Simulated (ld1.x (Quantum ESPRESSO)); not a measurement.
# Pseudopotential generation for selenium: ultrasoft, PBE

Aim: build the potential from the settings below, then test how well it stands in for the atom: other configurations, scattering, ghost states and the plane-wave cutoff that it needs.

Program: ld1.x (Quantum ESPRESSO) 7.5. Reference atom: PBE, scalar-relativistic, spherical and spin-unpolarised. All values are calculated.

### 1 The atom and the settings

The settings as typed:

```json
{
  "element": "selenium (Se, Z = 34)",
  "type": "ultrasoft",
  "frozen core": "[Ar]",
  "valence charge": "16",
  "reference configuration": "3d10 4s2 4p4",
  "partial waves": "4s (bound): rcut 1.50, rcutus 1.65 bohr; 4s channel at -0.55 Ry: rcut 1.50, rcutus 1.65 bohr; 4p (bound): rcut 1.50, rcutus 1.75 bohr; 4p channel at 0.3 Ry: rcut 1.50, rcutus 1.75 bohr; 3d (bound): rcut 0.60, rcutus 0.65 bohr; 3d channel at -3.05 Ry: rcut 0.60, rcutus 0.65 bohr",
  "local potential": "all-electron potential smoothed inside 1.40 bohr (lloc = -1)",
  "core correction": "Bessel-smoothed model core inside 0.65 bohr",
  "augmentation charge": "built from norm-conserving waves at rcut, not smoothed further"
}
```

The nodes and maxima of the atom's own shells, from an earlier all-electron run, set the scale for the radii.

All-electron outer shells of the reference configuration (PBE, scalar-relativistic, ld1.x):

```
shell  level (eV)  outermost node (bohr)  outermost maximum (bohr)
   3s     -213.51                   0.24                      0.50
   3p     -152.98                   0.21                      0.50
   3d      -53.12                      –                      0.45
   4s      -17.29                   0.70                      1.51
   4p       -6.51                   0.74                      1.82
```

### 2 Generation

Contents of Se.in:

```
 &input
   title='Se', zed=34., rel=1, dft='PBE', iswitch=3,
   config='[Ar] 3d10 4s2 4p4',
   nld=3, rlderiv=1.90, eminld=-6.0, emaxld=5.0, deld=0.02
 /
 &inputp
   pseudotype=3, tm=.true., lloc=-1, rcloc=1.40,
   nlcc=.true., new_core_ps=.true., rcore=0.65,
   file_pseudopw='Se.UPF', file_wfcaegen='ae.wfc', file_wfcncgen='nc.wfc', file_beta='beta', file_chi='chi', file_wfcusgen='us.wfc'
 /
6
4S  1  0   2.00   0.00  1.50  1.65  0.0
4S  1  0   0.00  -0.55  1.50  1.65  0.0
4P  2  1   4.00   0.00  1.50  1.75  0.0
4P  2  1   0.00   0.30  1.50  1.75  0.0
3D  3  2  10.00   0.00  0.60  0.65  0.0
3D  3  2   0.00  -3.05  0.60  0.65  0.0
 &test
   configts(1)='3d10 4s2 4p4'
 /
```

Command:

```console
ld1.x < Se.in > Se.out
```

Output in Se.out (without the banner and most projector matrices):

```text
     Program LD1 v.7.5
     --------------------------- All-electron run ----------------------------

     Se
     scalar relativistic calculation

     atomic number is 34.00
     dft =PBE   lsd =0 sic =0 latt =0  beta=0.20 tr2=1.0E-14
     Exchange-correlation= PBE
                           (   1   4   3   4   0   0   0)
     mesh =1211 r(mesh) =  99.34906 a.u. xmin = -7.00 dx = 0.01250
     1 Ry =  13.60569312 eV, c = 137.03599908

     n l     nl                  e(Ry)          e(Ha)          e(eV)
     1 0     1S 1( 2.00)      -919.1109      -459.5554    -12505.1404
     2 0     2S 1( 2.00)      -118.1270       -59.0635     -1607.1992
     2 1     2P 1( 6.00)      -103.8987       -51.9494     -1413.6139
     3 0     3S 1( 2.00)       -15.6929        -7.8465      -213.5132
     3 1     3P 1( 6.00)       -11.2438        -5.6219      -152.9802
     3 2     3D 1(10.00)        -3.9046        -1.9523       -53.1252
     4 0     4S 1( 2.00)        -1.2706        -0.6353       -17.2871
     4 1     4P 1( 4.00)        -0.4786        -0.2393        -6.5114

     final scf error:  7.1E-15 reached in  37 iterations

     Etot =   -4859.930912 Ry,   -2429.965456 Ha,  -66122.728588 eV

     Ekin =    4959.210068 Ry,    2479.605034 Ha,   67473.490323 eV
     Encl =  -11716.142983 Ry,   -5858.071491 Ha, -159406.246009 eV
     Eh   =    2072.608841 Ry,    1036.304420 Ha,   28199.279851 eV
     Exc  =    -175.606838 Ry,     -87.803419 Ha,   -2389.252753 eV

     normalization and overlap integrals

     s(1S/1S) =  1.000000  <r> =   0.0441  <r2> =    0.0026  r(max) =   0.0287
     s(2S/2S) =  1.000000  <r> =   0.1959  <r2> =    0.0453  r(max) =   0.1651
     s(2P/2P) =  1.000000  <r> =   0.1711  <r2> =    0.0359  r(max) =   0.1318
     s(3S/3S) =  1.000000  <r> =   0.5740  <r2> =    0.3794  r(max) =   0.5021
     s(3P/3P) =  1.000000  <r> =   0.5896  <r2> =    0.4078  r(max) =   0.5021
     s(3D/3D) =  1.000000  <r> =   0.6306  <r2> =    0.4978  r(max) =   0.4544
     s(4S/4S) =  1.000000  <r> =   1.7954  <r2> =    3.7077  r(max) =   1.5085
     s(4P/4P) =  1.000000  <r> =   2.3024  <r2> =    6.2781  r(max) =   1.8196

     ------------------------ End of All-electron run ------------------------

     --------------------- Generating US pseudopotential ---------------------

      Generating local potential from pseudized AE potential:
      Matching radius rcloc =   1.4000

      Local pseudo, rcloc= 1.417 Estimated cut-off energy=    12.16 Ry

      Computing core charge for nlcc:

       r > 0.65 : true rho core
      Core charge pseudized with two Bessel functions
      Integrated core pseudo-charge :  10.57

      Wfc   4S  rcut= 1.490  Using Troullier-Martins method
      Wfc-us  4S rcutus= 1.646  Estimated cut-off energy=    16.90 Ry

      Wfc   4S  rcut= 1.490  Using Troullier-Martins method
      Wfc-us  4S rcutus= 1.646  Estimated cut-off energy=    18.16 Ry

      Wfc   4P  rcut= 1.490  Using Troullier-Martins method
      Wfc-us  4P rcutus= 1.731  Estimated cut-off energy=    24.77 Ry

      Wfc   4P  rcut= 1.490  Using Troullier-Martins method
      Wfc-us  4P rcutus= 1.731  Estimated cut-off energy=    26.04 Ry

      Wfc   3D  rcut= 0.606  Using Troullier-Martins method
      Wfc-us  3D rcutus= 0.653  Estimated cut-off energy=   267.54 Ry

      Wfc   3D  rcut= 0.606  Using Troullier-Martins method
      Wfc-us  3D rcutus= 0.653  Estimated cut-off energy=   270.59 Ry

     ------------------- End of pseudopotential generation -------------------

     [... the all-electron block is printed once more ...]


     Computing logarithmic derivative in   1.90106
     Computing logarithmic derivative in   1.90106
     Computing the partial wave expansion
     R is outside the sphere for l=    0 j= 0.00
     R is outside the sphere for l=    0 j= 0.00
     R is outside the sphere for l=    1 j= 0.00
     R is outside the sphere for l=    1 j= 0.00
     R is outside the sphere for l=    2 j= 0.00
     R is outside the sphere for l=    2 j= 0.00

     ---------------------- Testing the pseudopotential ----------------------

     Se
     scalar relativistic calculation

     atomic number is 34.00   valence charge is 16.00
     dft =PBE   lsd =0 sic =0 latt =0  beta=0.20 tr2=1.0E-14
     mesh =1211 r(mesh) =  99.34906 xmin = -7.00 dx = 0.01250

     n l     nl             e AE (Ry)        e PS (Ry)    De AE-PS (Ry)
     3 2     3D   1(10.00)       -3.90463       -3.90463        0.00000
     1 0     4S   1( 2.00)       -1.27058       -1.27059        0.00001
     2 1     4P   1( 4.00)       -0.47858       -0.47858        0.00000

     eps = 7.4E-17  iter =  4

     Etot =   -4859.930912 Ry,   -2429.965456 Ha,  -66122.728588 eV
     Etotps =  -295.301921 Ry,    -147.650960 Ha,   -4017.787311 eV

     Ekin =     249.141122 Ry,     124.570561 Ha,    3389.737650 eV
     Encl =    -541.646989 Ry,    -270.823494 Ha,   -7369.482712 eV
     Ehrt =     226.273435 Ry,     113.136718 Ha,    3078.606922 eV
     Ecxc =     -70.678248 Ry,     -35.339124 Ha,    -961.626558 eV
     (Ecc =     -30.140431 Ry,     -15.070216 Ha,    -410.081459 eV)
     Epseu=    -158.391241 Ry,     -79.195620 Ha,   -2155.022613 eV

     ---------------------- End of pseudopotential test ----------------------
```

It took 3.5 s on 1 thread of AMD EPYC 9R14, shared host. This counts the later configuration tests of the new file too.

All-electron and pseudo partial waves u(r) = r·R(r), from the program's wave files:

```
r (bohr)    4p AE   4p PS    4s AE   4s PS
   0.088   0.1854  0.0055   0.1632  0.0730
   0.175   0.0826  0.0216   0.1878  0.1448
   0.262  -0.1303  0.0477  -0.1073  0.2159
   0.350  -0.2735  0.0830  -0.3391  0.2865
   0.438  -0.3102  0.1260  -0.4026  0.3554
   0.525  -0.2652  0.1744  -0.3313  0.4213
   0.612  -0.1718  0.2270  -0.1830  0.4846
   0.700  -0.0541  0.2826  -0.0013  0.5452
   0.788   0.0694  0.3388   0.1817  0.6019
   0.875   0.1869  0.3935   0.3467  0.6534
   0.962   0.2941  0.4460   0.4880  0.6998
   1.050   0.3893  0.4957   0.6038  0.7408
   1.138   0.4705  0.5411   0.6929  0.7753
   1.225   0.5371  0.5813   0.7572  0.8024
   1.312   0.5911  0.6164   0.8004  0.8222
   1.400   0.6340  0.6465   0.8259  0.8342
   1.487   0.6657  0.6708   0.8358  0.8380
   1.575   0.6883  0.6897   0.8333  0.8335
   1.662   0.7025  0.7027   0.8207  0.8207
   1.750   0.7097  0.7097   0.8000  0.8000
   1.838   0.7107  0.7107   0.7732  0.7732
   1.925   0.7067  0.7067   0.7424  0.7424
   2.012   0.6984  0.6984   0.7085  0.7085
   2.100   0.6865  0.6865   0.6723  0.6723
   2.188   0.6718  0.6718   0.6351  0.6351
   2.275   0.6550  0.6550   0.5980  0.5980
```

### 3 Configuration tests

Contents of Se.test.in:

```
 &input
   title='Se', zed=34., rel=1, dft='PBE', iswitch=2,
   config='[Ar] 3d10 4s2 4p4'
 /
 &test
   file_pseudo='Se.UPF', nconf=8,
   configts(1)='3d10 4s2 4p4',
   configts(2)='3d10 4s2 4p3',
   configts(3)='3d10 4s2 4p2',
   configts(4)='3d10 4s2 4p1',
   configts(5)='3d9 4s2 4p5',
   configts(6)='3d10 4s1 4p4',
   configts(7)='3d10 4s2 4p4.3',
   configts(8)='3d10 4s2 4p3.5'
 /
```

Command:

```console
ld1.x < Se.test.in > Se.test.out
```

Se.test.out, the pseudopotential blocks, each with the warnings that came before it:

```text
     ---------------------- Testing the pseudopotential ----------------------

     Se
     scalar relativistic calculation

     atomic number is 34.00   valence charge is 16.00
     dft =PBE   lsd =0 sic =0 latt =0  beta=0.20 tr2=1.0E-14
     mesh =1211 r(mesh) =  99.34906 xmin = -7.00 dx = 0.01250

     n l     nl             e AE (Ry)        e PS (Ry)    De AE-PS (Ry)
     3 2     3D   1(10.00)       -3.90463       -3.90463        0.00000
     1 0     4S   1( 2.00)       -1.27058       -1.27059        0.00001
     2 1     4P   1( 4.00)       -0.47858       -0.47858        0.00000

     eps = 6.9E-17  iter =  4

     Etot =   -4859.930912 Ry,   -2429.965456 Ha,  -66122.728588 eV
     Etotps =  -295.301921 Ry,    -147.650960 Ha,   -4017.787311 eV

     Ekin =     249.141122 Ry,     124.570561 Ha,    3389.737650 eV
     Encl =    -541.646989 Ry,    -270.823494 Ha,   -7369.482712 eV
     Ehrt =     226.273435 Ry,     113.136718 Ha,    3078.606922 eV
     Ecxc =     -70.678248 Ry,     -35.339124 Ha,    -961.626558 eV
     (Ecc =     -30.140431 Ry,     -15.070216 Ha,    -410.081459 eV)
     Epseu=    -158.391241 Ry,     -79.195620 Ha,   -2155.022613 eV

     ---------------------- End of pseudopotential test ----------------------

     ---------------------- Testing the pseudopotential ----------------------

     Se
     [...]
     n l     nl             e AE (Ry)        e PS (Ry)    De AE-PS (Ry)
     3 2     3D   1(10.00)       -4.67522       -4.67100       -0.00421
     1 0     4S   1( 2.00)       -1.97407       -1.97405       -0.00002
     2 1     4P   1( 3.00)       -1.13236       -1.13235       -0.00001

     eps = 9.2E-15  iter =  9

     Etot =   -4859.133820 Ry,   -2429.566910 Ha,  -66111.883602 eV
     Etotps =  -294.504707 Ry,    -147.252354 Ha,   -4006.940668 eV
     dEtot_ae =       0.797092 Ry
     dEtot_ps =       0.797214 Ry,   Delta E=      -0.000122 Ry

     [...]
     ---------------------- End of pseudopotential test ----------------------

     Warning: n=3, l=2 expected 0 nodes, found 1
     ---------------------- Testing the pseudopotential ----------------------

     Se
     [...]
     n l     nl             e AE (Ry)        e PS (Ry)    De AE-PS (Ry)
     3 2     3D   1(10.00)       -5.57233       -5.56033       -0.01200  !
     1 0     4S   1( 2.00)       -2.76610       -2.76609       -0.00000
     2 1     4P   1( 2.00)       -1.87154       -1.87153       -0.00001

     eps = 2.4E-15  iter = 10

     Etot =   -4857.638255 Ry,   -2428.819128 Ha,  -66091.535400 eV
     Etotps =  -293.008915 Ry,    -146.504457 Ha,   -3986.589379 eV
     dEtot_ae =       2.292657 Ry
     dEtot_ps =       2.293006 Ry,   Delta E=      -0.000349 Ry

     [...]
     ---------------------- End of pseudopotential test ----------------------

     ---------------------- Testing the pseudopotential ----------------------

     Se
     [...]
     n l     nl             e AE (Ry)        e PS (Ry)    De AE-PS (Ry)
     3 2     3D   1(10.00)       -6.57383       -6.55003       -0.02380  !
     1 0     4S   1( 2.00)       -3.62504       -3.62511        0.00007
     2 1     4P   1( 1.00)       -2.67637       -2.67638        0.00000

     eps = 5.3E-15  iter = 10

     Etot =   -4855.369484 Ry,   -2427.684742 Ha,  -66060.667193 eV
     Etotps =  -290.739798 Ry,    -145.369899 Ha,   -3955.716474 eV
     dEtot_ae =       4.561428 Ry
     dEtot_ps =       4.562122 Ry,   Delta E=      -0.000694 Ry

     [...]
     ---------------------- End of pseudopotential test ----------------------

     ---------------------- Testing the pseudopotential ----------------------

     Se
     [...]
     n l     nl             e AE (Ry)        e PS (Ry)    De AE-PS (Ry)
     3 2     3D   1( 9.00)       -4.75108       -4.87086        0.11977  !
     1 0     4S   1( 2.00)       -1.43513       -1.43454       -0.00059
     2 1     4P   1( 5.00)       -0.57288       -0.56971       -0.00317

     eps = 4.6E-15  iter = 17

     Etot =   -4856.133039 Ry,   -2428.066519 Ha,  -66071.055886 eV
     Etotps =  -291.444345 Ry,    -145.722173 Ha,   -3965.302326 eV
     dEtot_ae =       3.797874 Ry
     dEtot_ps =       3.857575 Ry,   Delta E=      -0.059702 Ry

     [...]
     ---------------------- End of pseudopotential test ----------------------

     ---------------------- Testing the pseudopotential ----------------------

     Se
     [...]
     n l     nl             e AE (Ry)        e PS (Ry)    De AE-PS (Ry)
     3 2     3D   1(10.00)       -4.79328       -4.78937       -0.00391
     1 0     4S   1( 1.00)       -2.03685       -2.03708        0.00024
     2 1     4P   1( 4.00)       -1.18268       -1.18269        0.00000

     eps = 9.0E-15  iter = 10

     Etot =   -4858.285861 Ry,   -2429.142930 Ha,  -66100.346523 eV
     Etotps =  -293.656590 Ry,    -146.828295 Ha,   -3995.401445 eV
     dEtot_ae =       1.645051 Ry
     dEtot_ps =       1.645331 Ry,   Delta E=      -0.000279 Ry

     [...]
     ---------------------- End of pseudopotential test ----------------------

     ---------------------- Testing the pseudopotential ----------------------

     Se
     [...]
     n l     nl             e AE (Ry)        e PS (Ry)    De AE-PS (Ry)
     3 2     3D   1(10.00)       -3.70386       -3.70450        0.00064
     1 0     4S   1( 2.00)       -1.08231       -1.08232        0.00002
     2 1     4P   1( 4.30)       -0.30396       -0.30396        0.00000

     eps = 8.1E-15  iter =  9

     Etot =   -4860.047981 Ry,   -2430.023990 Ha,  -66124.321392 eV
     Etotps =  -295.419011 Ry,    -147.709505 Ha,   -4019.380403 eV
     dEtot_ae =      -0.117069 Ry
     dEtot_ps =      -0.117090 Ry,   Delta E=       0.000021 Ry

     [...]
     ---------------------- End of pseudopotential test ----------------------

     ---------------------- Testing the pseudopotential ----------------------

     Se
     [...]
     n l     nl             e AE (Ry)        e PS (Ry)    De AE-PS (Ry)
     3 2     3D   1(10.00)       -4.27213       -4.27044       -0.00169
     1 0     4S   1( 2.00)       -1.60936       -1.60936       -0.00001
     2 1     4P   1( 3.50)       -0.79310       -0.79310       -0.00000

     eps = 1.8E-15  iter = 16

     Etot =   -4859.614169 Ry,   -2429.807084 Ha,  -66118.419074 eV
     Etotps =  -294.985127 Ry,    -147.492563 Ha,   -4013.477111 eV
     dEtot_ae =       0.316743 Ry
     dEtot_ps =       0.316794 Ry,   Delta E=      -0.000050 Ry

     [...]
     ---------------------- End of pseudopotential test ----------------------
```

The tests as a table, with energies relative to 3d10 4s2 4p4. A star marks tests that logged a warning.

```csv
valence configuration,charge,ΔE all-electron (eV),error AE − PS (meV)
3d10 4s2 4p3,+1,10.845,-1.7
3d10 4s2 4p2 *,+2,31.193,-4.7
3d10 4s2 4p1,+3,62.061,-9.4
3d9 4s2 4p5,0,51.673,-812
3d10 4s1 4p4,+1,22.382,-3.8
3d10 4s2 4p4.3,-0.3,-1.593,+0.3
3d10 4s2 4p3.5,+0.5,4.310,-0.7
```

### 4 Scattering by logarithmic derivatives

Taken from the files of the generation run. The phase is arctan(r·u′/u) with u = r·R, unwrapped, with energies in Ry. A pole is an energy at which the radial function vanishes at the test radius. The pseudo phase is shifted by a multiple of π to meet the all-electron one at the reference energy. Levels narrower than the energy grid can be missing from the poles. The last column is the largest difference on the grid between −1 and +1 Ry.

| channel | radius (bohr) | reference (Ry) | poles AE | poles PS | window around the reference with phases within 0.05 rad (Ry) | largest difference near zero (rad) |
| --- | --- | --- | --- | --- | --- | --- |
| s | 1.90 | -1.27 | 1.47 | 1.47 | the whole range | 0.000 |
| p | 1.90 | -0.48 | 3.18 | 3.21 | the whole range | 0.000 |
| d | 1.90 | -3.90 | -3.84 | -3.84 | the whole range | 0.000 |

Phases (rad) along the scan:

```
E (Ry)    d AE    d PS    s AE    s PS
 -6.00   1.349   1.349   1.297   1.296
 -5.48   1.335   1.335   1.275   1.274
 -4.96   1.315   1.315   1.246   1.246
 -4.44   1.272   1.272   1.208   1.208
 -3.92  -1.146  -1.146   1.155   1.154
 -3.40  -1.785  -1.785   1.074   1.073
 -2.88  -1.830  -1.830   0.937   0.936
 -2.36  -1.862  -1.862   0.668   0.668
 -1.84  -1.896  -1.896   0.090   0.090
 -1.32  -1.937  -1.937  -0.677  -0.677
 -0.80  -1.990  -1.990  -1.112  -1.112
 -0.28  -2.066  -2.066  -1.318  -1.318
  0.24  -2.181  -2.181  -1.431  -1.431
  0.76  -2.377  -2.377  -1.503  -1.503
  1.28  -2.739  -2.739  -1.555  -1.555
  1.80  -3.333  -3.332  -1.596  -1.596
  2.32  -3.893  -3.892  -1.631  -1.630
  2.84  -4.218  -4.217  -1.662  -1.662
  3.36  -4.396  -4.395  -1.693  -1.692
  3.88  -4.505  -4.503  -1.725  -1.723
  4.40  -4.577  -4.576  -1.759  -1.757
  4.92  -4.630  -4.629  -1.800  -1.798
```

### 5 Cutoff and ghost test in a Bessel basis

This step uses the generator's waves and projectors in a separate script. Basis: spherical Bessel functions vanishing at 20 bohr, q² up to the cutoff; potential fixed at the reference.

All-electron valence levels (Ry): 4s -1.2706, 4p -0.4786, 3d -3.9046. The lowest levels of each channel (Ry) by cutoff; the last column sums, over occupied levels, occupation times the distance from the level at 400 Ry. A positive value at high cutoff is not a bound level.

```csv
cutoff (Ry),s #1,p #1,d #1,f #1,Σ f·Δε (mRy)
8,-1.2649,-0.4714,0.0646,0.1158,39728.1
25,-1.2704,-0.4785,0.0414,0.1158,39456.5
50,-1.2706,-0.4786,-0.4006,0.1158,35036.0
100,-1.2706,-0.4786,-2.2258,0.1158,16783.6
180,-1.2706,-0.4786,-3.8001,0.1158,1041.0
400,-1.2706,-0.4786,-3.9042,0.1158,0.0
```

The sum stays within 10 mRy only somewhere over 300 Ry and within 1 mRy only somewhere over 300 Ry. The sum leaves out empty levels, which can need more. Ghost test: no level below the all-electron spectrum of its channel (s, p, d, f tested).

### 6 Outcome

```
                                                quantity                        value
               cutoffs for 10 and 1 mRy, occupied levels  over 300 Ry and over 300 Ry
                                            bound ghosts                   none found
                            largest test error (AE − PS)    -812 meV, for 3d9 4s2 4p5
largest phase difference near zero energy, channels read                    0.000 rad
         lowest eigenvalue of the overlap (Bessel basis)                    0.321 (s)
```

In words: By total energies transferability is poor: the largest error is 812 meV on 51.7 eV, for 3d9 4s2 4p5. That test lies far up in energy; among those under 40 eV, nearer to bonding, the largest error is 4.7 meV. By its cutoff, over 300 Ry for the looser tolerance, it is very hard. The slowest occupied level is 3d: taken alone it needs over 300 Ry to come within 1 mRy, against 15 Ry for 4s. It is free of bound ghosts as far as tested. Near zero energy the phases of the channels with partial waves agree within 0.001 rad. These are tests on the free atom; a crystal test is still owed.
